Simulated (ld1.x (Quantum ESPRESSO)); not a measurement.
# A TM potential for Er, from input to tests

Do these settings give a usable potential? It is generated, then checked for transferability, scattering, ghosts and hardness.

Method: ld1.x (Quantum ESPRESSO) 7.5, PBE, scalar-relativistic.

### Step 1. The design

Typed settings, in words:

```json
{
 "element": "erbium (Er, Z = 68)",
 "type": "norm-conserving Troullier–Martins (Kleinman–Bylander form)",
 "frozen core": "[Xe]",
 "valence charge": "14",
 "reference configuration": "4f12 5d0 6s2 6p0",
 "partial waves": "6s (bound): rc 3.55 bohr; 6p (bound, empty): rc 4.20 bohr; 5d (bound, empty): rc 3.70 bohr; 4f (bound): rc 0.80 bohr",
 "local potential": "the f channel",
 "core correction": "Bessel-smoothed model core, default radius (core density twice the valence density)"
}
```

The nodes and maxima of the atom's own shells, from an earlier all-electron run, set the scale for the radii.

All-electron outer shells of the reference configuration (PBE, scalar-relativistic, ld1.x):

```csv
shell,level (eV),outermost node (bohr),outermost maximum (bohr)
5s,-51.86,0.60,1.11
5p,-26.38,0.65,1.28
6s,-3.83,1.52,3.38
4f,-3.13,–,0.51
6p,-1.13,1.87,4.74
5d,-0.91,0.73,2.10
```

### Step 2. Generating the potential

Er.in reads:

```
 &input
   title='Er', zed=68., rel=1, dft='PBE', iswitch=3,
   config='[Xe] 4f12 5d0 6s2 6p0',
   nld=4, rlderiv=4.55, eminld=-2.0, emaxld=5.0, deld=0.02
 /
 &inputp
   pseudotype=2, tm=.true., lloc=3,
   nlcc=.true., new_core_ps=.true.,
   file_pseudopw='Er.UPF', file_wfcaegen='ae.wfc', file_wfcncgen='nc.wfc', file_beta='beta', file_chi='chi'
 /
4
6S  1  0   2.00   0.00  3.55  3.55  0.0
6P  2  1   0.00   0.00  4.20  4.20  0.0
5D  3  2   0.00   0.00  3.70  3.70  0.0
4F  4  3  12.00   0.00  0.80  0.80  0.0
 &test
   configts(1)='4f12 5d0 6s2 6p0'
 /
```

Started as:

```bash
$ ld1.x < Er.in > Er.out
```

What the program wrote to Er.out (without the banner and most projector matrices):

```text
     Program LD1 v.7.5
     --------------------------- All-electron run ----------------------------

     Er
     scalar relativistic calculation

     atomic number is 68.00
     dft =PBE   lsd =0 sic =0 latt =0  beta=0.20 tr2=1.0E-14
     Exchange-correlation= PBE
                           (   1   4   3   4   0   0   0)
     mesh =1267 r(mesh) = 100.03222 a.u. xmin = -7.00 dx = 0.01250
     1 Ry =  13.60569312 eV, c = 137.03599908

     n l     nl                  e(Ry)          e(Ha)          e(eV)
     1 0     1S 1( 2.00)     -4217.1390     -2108.5695    -57377.0984
     2 0     2S 1( 2.00)      -708.4555      -354.2277     -9639.0275
     2 1     2P 1( 6.00)      -626.5417      -313.2708     -8524.5339
     3 0     3S 1( 2.00)      -158.7371       -79.3686     -2159.7284
     3 1     3P 1( 6.00)      -133.8243       -66.9122     -1820.7729
     4 0     4S 1( 2.00)       -31.3107       -15.6554      -426.0042
     4 1     4P 1( 6.00)       -23.1195       -11.5597      -314.5563
     3 2     3D 1(10.00)      -102.6649       -51.3324     -1396.8267
     5 0     5S 1( 2.00)        -3.8116        -1.9058       -51.8596
     5 1     5P 1( 6.00)        -1.9391        -0.9695       -26.3823
     4 2     4D 1(10.00)       -12.1529        -6.0764      -165.3484
     4 3     4F 1(12.00)        -0.2304        -0.1152        -3.1351
     5 2     5D 1( 0.00)        -0.0672        -0.0336        -0.9139
     6 0     6S 1( 2.00)        -0.2816        -0.1408        -3.8307
     6 1     6P 1( 0.00)        -0.0833        -0.0416        -1.1331

     final scf error:  7.5E-15 reached in  36 iterations

     Etot =  -26172.745710 Ry,  -13086.372855 Ha, -356098.346315 eV

     Ekin =   28379.594836 Ry,   14189.797418 Ha,  386124.058287 eV
     Encl =  -64237.700355 Ry,  -32118.850178 Ha, -873998.437961 eV
     Eh   =   10240.621545 Ry,    5120.310772 Ha,  139330.754124 eV
     Exc  =    -555.261735 Ry,    -277.630867 Ha,   -7554.720765 eV

     normalization and overlap integrals

     s(1S/1S) =  1.000000  <r> =   0.0204  <r2> =    0.0006  r(max) =   0.0128
     s(2S/2S) =  1.000000  <r> =   0.0865  <r2> =    0.0088  r(max) =   0.0728
     s(2P/2P) =  1.000000  <r> =   0.0767  <r2> =    0.0072  r(max) =   0.0596
     s(3S/3S) =  1.000000  <r> =   0.2253  <r2> =    0.0580  r(max) =   0.2081
     s(3P/3P) =  1.000000  <r> =   0.2245  <r2> =    0.0584  r(max) =   0.2030
     s(4S/4S) =  1.000000  <r> =   0.5081  <r2> =    0.2915  r(max) =   0.4750
     s(4P/4P) =  1.000000  <r> =   0.5390  <r2> =    0.3307  r(max) =   0.4931
     s(3D/3D) =  1.000000  <r> =   0.2038  <r2> =    0.0487  r(max) =   0.1662
     s(5S/5S) =  1.000000  <r> =   1.2532  <r2> =    1.7706  r(max) =   1.1113
     s(5P/5P) =  1.000000  <r> =   1.4970  <r2> =    2.5602  r(max) =   1.2751
     s(4D/4D) =  1.000000  <r> =   0.5837  <r2> =    0.3958  r(max) =   0.5120
     s(4F/4F) =  1.000000  <r> =   0.8327  <r2> =    0.9773  r(max) =   0.5120
     s(5D/5D) =  1.000000  <r> =   3.6848  <r2> =   17.9426  r(max) =   2.1022
     s(6S/6S) =  1.000000  <r> =   4.0183  <r2> =   18.4506  r(max) =   3.3804
     s(6P/6P) =  1.000000  <r> =   5.8984  <r2> =   40.3831  r(max) =   4.7374

     ------------------------ End of All-electron run ------------------------

     --------------------- Generating NC pseudopotential ---------------------

      Generating local pot.: lloc=3, matching radius rcloc =   0.8000

      Computing core charge for nlcc:

       r > 0.68 : true rho core
      Core charge pseudized with two Bessel functions
      Integrated core pseudo-charge :  35.72

      Wfc   6S  rcut= 3.510  Using Troullier-Martins method

      Wfc   6P  rcut= 4.181  Using Troullier-Martins method

      Wfc   5D  rcut= 3.690  Using Troullier-Martins method

     ------------------- End of pseudopotential generation -------------------

     [... the all-electron block is printed once more ...]


     Computing logarithmic derivative in   4.53471
     Computing logarithmic derivative in   4.53471
     Computing the partial wave expansion
     R is outside the sphere for l=    0 j= 0.00
     R is outside the sphere for l=    1 j= 0.00
     R is outside the sphere for l=    2 j= 0.00
       no projector for channel:   3

     ---------------------- Testing the pseudopotential ----------------------

     Er
     scalar relativistic calculation

     atomic number is 68.00   valence charge is 14.00
     dft =PBE   lsd =0 sic =0 latt =0  beta=0.20 tr2=1.0E-14
     mesh =1267 r(mesh) = 100.03222 xmin = -7.00 dx = 0.01250

     n l     nl             e AE (Ry)        e PS (Ry)    De AE-PS (Ry)
     4 3     4F   1(12.00)       -0.23043       -0.23014       -0.00029
     3 2     5D   1( 0.00)       -0.06717       -0.06717       -0.00000
     1 0     6S   1( 2.00)       -0.28155       -0.28155        0.00000
     2 1     6P   1( 0.00)       -0.08328       -0.08328       -0.00000

     eps = 4.4E-16  iter = 25

     Etot =  -26172.745710 Ry,  -13086.372855 Ha, -356098.346315 eV
     Etotps =  -306.677676 Ry,    -153.338838 Ha,   -4172.562349 eV

     Ekin =     504.677576 Ry,     252.338788 Ha,    6866.488230 eV
     Encl =    -816.528268 Ry,    -408.264134 Ha,  -11109.433037 eV
     Ehrt =     178.279338 Ry,      89.139669 Ha,    2425.613965 eV
     Ecxc =    -173.731092 Ry,     -86.865546 Ha,   -2363.731918 eV
     (Ecc =    -127.484306 Ry,     -63.742153 Ha,   -1734.512350 eV)
     Epseu=       0.624769 Ry,       0.312384 Ha,       8.500411 eV

     ---------------------- End of pseudopotential test ----------------------
```

Run time: 2.6 s. Hardware: 1 thread of Neoverse-V2, shared host. This counts the later configuration tests of the new file too.

Partial waves on a coarse radial grid (AE all-electron, PS pseudo):

| r (bohr) | 6s AE | 6s PS |
| --- | --- | --- |
| 0.210 | -0.0702 | 0.0153 |
| 0.420 | 0.1473 | 0.0318 |
| 0.630 | -0.0473 | 0.0507 |
| 0.840 | -0.2188 | 0.0735 |
| 1.050 | -0.2397 | 0.1016 |
| 1.260 | -0.1576 | 0.1364 |
| 1.470 | -0.0308 | 0.1793 |
| 1.680 | 0.1032 | 0.2303 |
| 1.890 | 0.2250 | 0.2883 |
| 2.100 | 0.3269 | 0.3501 |
| 2.310 | 0.4071 | 0.4106 |
| 2.520 | 0.4672 | 0.4645 |
| 2.730 | 0.5096 | 0.5071 |
| 2.940 | 0.5371 | 0.5361 |
| 3.150 | 0.5523 | 0.5521 |
| 3.360 | 0.5573 | 0.5573 |
| 3.570 | 0.5539 | 0.5539 |
| 3.780 | 0.5438 | 0.5438 |
| 3.990 | 0.5281 | 0.5281 |
| 4.200 | 0.5083 | 0.5083 |
| 4.410 | 0.4854 | 0.4854 |
| 4.620 | 0.4604 | 0.4604 |
| 4.830 | 0.4340 | 0.4340 |
| 5.040 | 0.4071 | 0.4071 |
| 5.250 | 0.3802 | 0.3802 |
| 5.460 | 0.3538 | 0.3538 |

(Continued in part 2 of 2.)
